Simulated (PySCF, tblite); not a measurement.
# C₅H₈GeO₂: geometry, infrared bands and NMR shifts

Wanted: the infrared bands and NMR shifts of C₅H₈GeO₂ (`CC#[C][GeH]1[O]CC[O]1`), by calculation.

Programs: tblite 0.8.0 and PySCF 2.14.0, with density-fitted response routines of our own. Each step states its level of theory. These are calculated values for one molecule in the gas phase, unless marked as measured. Atoms are numbered from 0 throughout.

### 1 Starting geometry

16 atoms, charge 0, multiplicity 1; geometry from: force field or distance geometry start.

Bonds of the start (Å): C0–C1 1.47, C1–C2 1.20, C2–Ge3 1.90, Ge3–O4 1.77, O4–C5 1.41, C5–C6 1.54, C6–O7 1.41, O7–Ge3 1.76, C0–H8 1.11, C0–H9 1.11, C0–H10 1.11, Ge3–H11 1.56, C5–H12 1.10, C5–H13 1.10, C6–H14 1.11, C6–H15 1.13.

### 2 Optimising the geometry with GFN2-xTB

Job settings and geometry (Å):

```
{"job": {"kind": "relax", "xc": "GFN2-xTB", "basis": "xTB"}, "charge": 0, "multiplicity": 1}
C      3.717100     0.717900    -0.397300
C      2.377900     0.295900     0.038900
C      1.299700    -0.065700     0.418300
Ge    -0.427200    -0.608800     0.979900
O     -1.528600     0.769700     1.072200
C     -2.325900     0.579000    -0.078500
C     -2.447700    -0.916800    -0.420700
O     -1.210600    -1.571500    -0.271300
H      3.642900     1.729100    -0.845400
H      4.394600     0.748600     0.476000
H      4.091600     0.004300    -1.153800
H     -0.388200    -1.382900     2.338100
H     -1.869700     1.123700    -0.923500
H     -3.325600     1.006800     0.100600
H     -2.810000    -1.025700    -1.459700
H     -3.197900    -1.394600     0.269000
```

Run with:

```
> OMP_NUM_THREADS=1 python probes_run.py task.json out
```

This one command runs all jobs of the session in turn.

The log of the run:

```text
step      E/eV     max force
  0    -674.79207    2.098
  1    -674.88565    2.739
  2    -674.96532    1.141
  3    -675.00189    0.457
  4    -675.01695    0.274
  5    -675.02801    0.302
  6    -675.03302    0.175
  7    -675.03782    0.215
  8    -675.04191    0.181
  9    -675.04470    0.117
 10    -675.04612    0.080
 11    -675.04720    0.092
 12    -675.04842    0.113
 13    -675.04966    0.105
 14    -675.05067    0.083
 15    -675.05145    0.077
 16    -675.05221    0.088
 17    -675.05308    0.094
 18    -675.05397    0.070
 19    -675.05474    0.059
 20    -675.05533    0.060
 21    -675.05583    0.072
 22    -675.05633    0.073
 23    -675.05684    0.075
 24    -675.05726    0.043
 25    -675.05754    0.042
 26    -675.05775    0.043
 27    -675.05799    0.052
 28    -675.05829    0.056
 29    -675.05860    0.042
 30    -675.05883    0.032
 31    -675.05900    0.029
 32    -675.05916    0.037
 33    -675.05933    0.042
 34    -675.05945    0.028
 35    -675.05954    0.028
 36    -675.05962    0.022
 37    -675.05970    0.032
 38    -675.05977    0.027
 39    -675.05981    0.014
 40    -675.05984    0.014
 41    -675.05988    0.020
 42    -675.05993    0.029
 43    -675.06002    0.031
 44    -675.06014    0.038
 45    -675.06028    0.038
 46    -675.06042    0.028
 47    -675.06053    0.030
 48    -675.06064    0.035
 49    -675.06075    0.035
 50    -675.06087    0.032
 51    -675.06100    0.028
 52    -675.06111    0.031
 53    -675.06124    0.034
 54    -675.06137    0.035
 55    -675.06148    0.027
 56    -675.06157    0.026
 57    -675.06164    0.028
 58    -675.06170    0.022
 59    -675.06176    0.022
 60    -675.06179    0.014
 61    -675.06180    0.007
```

Along the way: (not every step is listed)

```csv
step,energy from step 0 (eV),largest force (eV/Å)
0,0.0000,2.0979
1,-0.0936,2.7392
2,-0.1733,1.1410
3,-0.2098,0.4574
4,-0.2249,0.2743
5,-0.2359,0.3019
6,-0.2409,0.1753
7,-0.2458,0.2154
8,-0.2498,0.1806
12,-0.2563,0.1131
16,-0.2601,0.0879
20,-0.2633,0.0603
24,-0.2652,0.0435
28,-0.2662,0.0559
32,-0.2671,0.0367
36,-0.2676,0.0222
40,-0.2678,0.0138
44,-0.2681,0.0379
48,-0.2686,0.0349
52,-0.2690,0.0307
56,-0.2695,0.0264
57,-0.2696,0.0282
58,-0.2696,0.0219
59,-0.2697,0.0224
60,-0.2697,0.0144
61,-0.2697,0.0067
```

Distances of close pairs at the start and the end, largest changes first:

```csv
bond,before (Å),after (Å),change (Å)
Ge3–H11,1.564,1.507,-0.057
C6–H15,1.126,1.095,-0.030
C0–C1,1.470,1.444,-0.027
Ge3–O7,1.762,1.783,+0.021
C0–H8,1.109,1.089,-0.019
C0–H9,1.106,1.089,-0.016
Ge3–O4,1.767,1.783,+0.016
C0–H10,1.105,1.089,-0.016
```

The next job starts from the end point, and lists it.

### 3 Vibrational analysis with GFN2-xTB

Job settings and geometry (Å):

```
{"job": {"kind": "ir", "xc": "GFN2-xTB", "basis": "xTB"}, "charge": 0, "multiplicity": 1}
C      3.749711     0.689920    -0.415634
C      2.453149     0.278337     0.067689
C      1.379512    -0.079198     0.485130
Ge    -0.360461    -0.583258     1.060748
O     -1.579503     0.718309     1.046220
C     -2.434348     0.575044    -0.065423
C     -2.466884    -0.905731    -0.477807
O     -1.200715    -1.475047    -0.234706
H      3.679935     1.680677    -0.862793
H      4.460746     0.720948     0.408927
H      4.103891    -0.015414    -1.166317
H     -0.381666    -1.255571     2.409438
H     -2.063042     1.183857    -0.896725
H     -3.429306     0.925085     0.219825
H     -2.691887    -1.012718    -1.541433
H     -3.226731    -1.436295     0.105738
```

The log of the run:

```text
mode    cm-1     km/mol
  1      -3.9      0.01
  2      50.0      1.48
  3      65.7      0.74
  4     138.2      8.12
  5     171.6      1.36
  6     205.3      8.67
  7     244.4     40.25
  8     319.7      1.07
  9     323.0      9.68
 10     352.4     51.23
 11     427.5     69.89
 12     464.4    100.27
 13     524.4     28.81
 14     577.4     51.06
 15     637.7     85.05
 16     679.1    162.08
 17     891.8     19.05
 18     932.8     44.80
 19    1011.8      8.75
 20    1013.5      6.57
 21    1043.0      8.80
 22    1063.4    116.37
 23    1065.8     30.33
 24    1117.0     60.32
 25    1195.8      0.04
 26    1201.6      6.10
 27    1299.9      5.66
 28    1319.9      4.78
 29    1376.4      5.67
 30    1439.1      9.77
 31    1439.7      9.17
 32    1476.3      0.10
 33    1486.6      2.29
 34    1909.0    368.73
 35    2300.0    219.24
 36    2907.2      5.35
 37    2919.6    106.43
 38    2956.1     40.12
 39    2960.1     72.07
 40    3013.3     11.18
 41    3013.5     10.29
 42    3017.7     13.72
```

Which atoms move in the most intense modes:

```csv
cm⁻¹,km/mol,atoms
464,100.3,"O7 30 %, O4 30 %, Ge3 21 %"
638,85.0,"O4 18 %, O7 16 %, C6 15 %, C5 15 %"
679,162.1,H11 93 %
1063,116.4,"C6 25 %, C5 23 %"
1909,368.7,H11 99 %
2300,219.2,"C1 55 %, C2 44 %"
2920,106.4,"H15 46 %, H12 46 %"
2960,72.1,"H14 78 %, H13 12 %"
```

### 4 NMR shieldings: PBE0/pcSseg-1

Same as in step 3 but for these lines:

```diff
@@ -1,2 +1,2 @@
-{"job": {"kind": "ir", "xc": "GFN2-xTB", "basis": "xTB"}, "charge": 0, "multiplicity": 1}
+{"job": {"kind": "nmr", "xc": "PBE0", "basis": "pcSseg-1"}, "charge": 0, "multiplicity": 1}
 C      3.749711     0.689920    -0.415634
```

Method: GIAO PBE0/pcSseg-1 NMR shielding, non-relativistic, gas phase.

The log of the run:

```text
coarse grid: 63456 points
cycle   1  E = -2421.6245386522  dE =  5.295e-01  |g| = 1.311e+00  |ddm| = 4.363e+00
cycle   2  E = -2421.3126358674  dE =  3.119e-01  |g| = 1.853e+00  |ddm| = 2.351e+00
cycle   3  E = -2421.8376734481  dE = -5.250e-01  |g| = 2.290e-01  |ddm| = 1.658e+00
cycle   4  E = -2421.8463183299  dE = -8.645e-03  |g| = 7.949e-02  |ddm| = 2.341e-01
cycle   5  E = -2421.8472454152  dE = -9.271e-04  |g| = 1.255e-02  |ddm| = 7.724e-02
cycle   6  E = -2421.8472563288  dE = -1.091e-05  |g| = 9.108e-03  |ddm| = 1.354e-02
cycle   7  E = -2421.8472764613  dE = -2.013e-05  |g| = 2.098e-03  |ddm| = 7.132e-03
cycle   8  E = -2421.8472774608  dE = -9.995e-07  |g| = 4.266e-04  |ddm| = 1.798e-03
final grid: 134472 points
cycle   9  E = -2421.8473264122  dE = -1.452e-08  |g| = 5.513e-04  |ddm| = 2.036e-03
cycle  10  E = -2421.8473263277  dE =  8.448e-08  |g| = 8.488e-04  |ddm| = 1.130e-03
cycle  11  E = -2421.8473264743  dE = -1.466e-07  |g| = 1.564e-04  |ddm| = 7.082e-04
cycle  12  E = -2421.8473264801  dE = -5.794e-09  |g| = 2.780e-05  |ddm| = 1.177e-04
cycle  13  E = -2421.8473264803  dE = -1.673e-10  |g| = 6.615e-06  |ddm| = 2.385e-05
converged SCF energy = -2421.8473264803

GIAO shielding tensors (ppm)
atom      isotropic    diamagn.    paramagn.     s11        s22        s33       span
  0 C      181.440     251.991     -70.551    172.675    173.015    198.630     25.955
  1 C       75.974     272.688    -196.714    -23.684    -18.012    269.619    293.302
  2 C      103.891     270.486    -166.595     18.174     20.164    273.336    255.162
  3 Ge    1305.659    2756.848   -1451.189   1257.364   1285.331   1374.282    116.919
  4 O      294.455     403.186    -108.731    254.831    279.474    349.059     94.228
  5 C      117.810     244.262    -126.453     86.864    107.574    158.990     72.126
  6 C      117.443     242.195    -124.753     85.308    108.023    158.997     73.690
  7 O      293.689     402.028    -108.339    251.207    280.594    349.266     98.060
  8 H       29.664      29.657       0.007     24.486     28.070     36.435     11.949
  9 H       29.651      25.878       3.773     24.499     27.847     36.608     12.109
 10 H       29.639      28.411       1.228     24.471     27.988     36.457     11.986
 11 H       25.999      28.121      -2.121     18.719     20.438     38.842     20.123
 12 H       27.737      31.121      -3.384     22.589     25.515     35.107     12.518
 13 H       27.575      27.779      -0.204     23.272     25.559     33.894     10.622
 14 H       27.484      28.493      -1.010     23.212     25.516     33.723     10.511
 15 H       27.864      27.773       0.091     22.116     25.636     35.842     13.725
```

Run time: 79 s. Hardware: 1 thread of Arm Neoverse N1, shared host; peak memory 0.87 GiB.

Shifts follow as δ = σ(reference) − σ, with reference shieldings (ppm) from runs at the same level and on the same kind of geometry: 1H TMS 31.72, 13C TMS 186.9, 17O H2O 336.1, 73Ge GeMe4 1331. The references are single molecules in the gas phase, so shifts against H2O, NH3, PH3, H3PO4 or CFCl3 are not on the usual liquid scales and can be off by tens of ppm. Atoms listed in one row are averaged.

```csv
atoms,environment,σ (ppm),δ (ppm)
C1,alkyne carbon,76.0,111.0
C2,alkyne carbon,103.9,83.0
"C5, C6",sp3 CH2 bonded to O,117.6,69.3
C0,propargylic methyl carbon,181.4,5.5
H11,"hydrogen on a germanium bonded to C, 2 O, in a 5-membered ring",26.00,5.72
"H12, H14",hydrogen on an sp3 CH2 bonded to O,27.61,4.11
"H13, H15",hydrogen on an sp3 CH2 bonded to O,27.72,4.00
"H8, H9, H10",hydrogen on a propargylic methyl carbon,29.65,2.07
Ge3,"germanium bonded to C, 2 O, H, in a 5-membered ring",1306,25
"O4, O7","oxygen bonded to C, Ge, in a 5-membered ring",294.1,42.0
```

Charges from the same density, by scheme (e):

```csv
atoms,Mulliken,IAO,Hirshfeld,ESP fit
C0,-0.15,-0.44,-0.09,-0.58
C1,-0.20,0.03,-0.01,0.35
C2,-0.43,-0.38,-0.19,-0.62
Ge3,1.16,1.19,0.53,1.04
"O4, O7",-0.70,-0.62,-0.26,-0.53
"C5, C6",0.06,-0.07,-0.01,0.11
```

Mayer bond orders: C0–C1 1.16, C1–C2 2.72, C2–Ge3 0.85, Ge3–O4 0.85, O4–C5 0.90, C5–C6 1.02, C6–O7 0.91, O7–Ge3 0.84.

Ring of atoms Ge3, O4, C5, C6, O7: NICS(0) -8.7, NICS(1) -3.3, NICS(1)zz -6.2 ppm (means of both faces).

The fields below are evaluated on a grid from the run's orbitals.

Frontier orbitals at PBE0/pcSseg-1, with the share of their density that lies nearest to each atom:

```csv
orbital,energy (eV),lies on
HOMO,-7.48,"O4, O7 about 30 % each; H12, H15 about 9 % each"
LUMO,-0.36,"Ge3 23 %; C1, C2 about 21 % each; H11 9 %"
```

ELF in a plane through or near 7 of the atoms.

Ten even steps from '0' (0.00) to '9' (1.00):
```
0000000000000000000000000000
0000000000000000000000000000
0000000000000000000000000000
0000000000000000000000000000
0000000000000000010000000000
0000025300000001997000000000
0000499910000004999100000000
0000499911221000897210000000
0000279834653000265520000000
0002671384876300058710000000
0008998753828611103211000000
0008996268739267100143000000
0002991047778157110022000000
0000000024442312400000000000
0000000001000699940000000000
0000000000001899970000000000
0000000000000699910000000000
0000000000000034100000000000
0000000000000000000000000000
0000000000000000000000000000
```
The map spans 14.2 Å across and 10.4 Å up, centred on the molecule. Atoms in the plane (x, y in Å): C0 (-3.8, 0.3), C1 (-2.5, -0.2), C2 (-1.3, -0.6), Ge3 (0.5, -1.1), H8 (-3.9, 1.3), H9 (-4.5, -0.4), H11 (0.6, -2.6).

On the surface of density 0.002 e/bohr³ the electrostatic potential runs from -1.66 V near O7 to 1.25 V near Ge3.

### 5 Summary of results

| quantity | value |
| --- | --- |
| strongest single infrared mode (GFN2-xTB) | 1909 cm⁻¹, 369 km/mol |
| zero-point energy (GFN2-xTB) | 72.3 kcal/mol |
| 13C shifts against TMS (PBE0/pcSseg-1, means over atoms taken as alike) | 111.0, 83.0, 69.3, 5.5 ppm |
| 1H shifts against TMS (PBE0/pcSseg-1, means over atoms taken as alike) | 5.72, 4.11, 4.00, 2.07 ppm |
| 73Ge shifts against GeMe4 (PBE0/pcSseg-1) | 25 ppm |
| 17O shifts against H2O (PBE0/pcSseg-1, means over atoms taken as alike) | 42.0 ppm |
| surface potential, least and greatest | -1.66 V and 1.25 V |

In words: The optimisation took 61 steps and gained 0.270 eV; among the close pairs (by a distance rule), Ge3–H11 changed most, from 1.564 to 1.507 Å. The lowest mode is slightly imaginary (4i cm⁻¹), a soft motion within the noise of the Hessian, so the minimum is not strictly shown. The strongest single mode, at 1909 cm⁻¹, moves mainly H11. Unscaled tight-binding wavenumbers are off by several per cent, some by more. Its intensities can rank the bands wrongly. At PBE0/pcSseg-1: Shielding is most anisotropic at C1 (span 293 ppm, paramagnetic term -197 ppm). At PBE0/pcSseg-1, counted by nearest atom on the grid, the HOMO lies on O4, O7 about 30 % each; H12, H15 about 9 % each, the LUMO on Ge3 23 %; C1, C2 about 21 % each. Spin-orbit coupling is left out, which matters for shieldings and couplings at and beside the heavy atoms.
